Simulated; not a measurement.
I need a rigid torsion scan of CH7AlBNSi, SMILES C[N]1B[SiH2][AlH]1. Use the DFT code, driven from Python. Settings (for the species named): PBE, def2-SVP basis, multiplicity 1.

```xyz
12

C    -1.6437    0.4035    0.1985
N    -0.2923    0.5626    0.5919
B     0.2056   -0.8235    1.0443
Si    1.7514   -0.8172   -0.2923
Al    0.7983    1.1277   -0.9034
H    -2.3153    0.1437    1.0491
H    -1.7948   -0.2794   -0.6413
H    -2.0366    1.4561   -0.1472
H    -0.0741   -1.5649    1.9499
H     3.0201   -0.7395    0.3325
H     1.5063   -1.8940   -1.2668
H     0.9519    2.3698   -1.8812
```

The script, `run_torsion.py`:
```python
"""Energy of CH7AlBNSi as one group turns about a bond."""

import warnings

import dft as az
from ase import Atoms

warnings.simplefilter("ignore", az.DeckWarning)

atoms = Atoms(["C", "N", "B", "Si", "Al", "H", "H", "H", "H", "H", "H", "H"], positions=[
    (-1.6437, 0.4035, 0.1985),
    (-0.2923, 0.5626, 0.5919),
    (0.2056, -0.8235, 1.0443),
    (1.7514, -0.8172, -0.2923),
    (0.7983, 1.1277, -0.9034),
    (-2.3153, 0.1437, 1.0491),
    (-1.7948, -0.2794, -0.6413),
    (-2.0366, 1.4561, -0.1472),
    (-0.0741, -1.5649, 1.9499),
    (3.0201, -0.7395, 0.3325),
    (1.5063, -1.894, -1.2668),
    (0.9519, 2.3698, -1.8812),
])

# start the scan from a relaxed geometry
first = (
    az.Crystal.molecule_from_ase(atoms).calculation()
    .basis(gaussian="def2-SVP")
    .functional("pbe")
    .relax(force_tolerance=0.02, max_steps=80)
)
atoms.positions = first.run().report["positions_ang"]

start = atoms.get_dihedral(2, 1, 0, 5)
energies = {}
for turn in range(0, 121, 15):
    turned = atoms.copy()
    turned.set_dihedral(2, 1, 0, 5, start + turn, indices=[0, 5, 6, 7])
    base = (
        az.Crystal.molecule_from_ase(turned).calculation()
        .basis(gaussian="def2-SVP")
        .functional("pbe")
    )
    energies[round((start + turn) % 360)] = base.run().report["free_energy_ev"]
floor = min(energies.values())
print("dihedral B2-N1-C0-H5 (deg)   E - E(min) (kJ/mol)")
for angle, e in sorted(energies.items()):
    print(f"{angle:8d} {96.485332 * (e - floor):14.3f}  " + "#" * int(30 * (e - floor) / max(max(energies.values()) - floor, 1e-9)))
```

```console
$ python run_torsion.py
dihedral B2-N1-C0-H5 (deg)   E - E(min) (kJ/mol)
       8          0.000
      23          0.423  #####
      38          1.292  ###############
      53          2.129  #########################
      68          2.515  ##############################
      83          2.231  ##########################
      98          1.411  ################
     113          0.566  ######
     128          0.251  ##
```

The scan is rigid and the energies are electronic, in a modest basis. With rigid groups the curve can differ much from the relaxed path, the start wasn't checked as a minimum of this torsion, and equivalent turns needn't return to the same energy. Finished in 3.8 min on 1 thread of Arm Neoverse N1, on a shared host, peak memory 0.26 GiB.
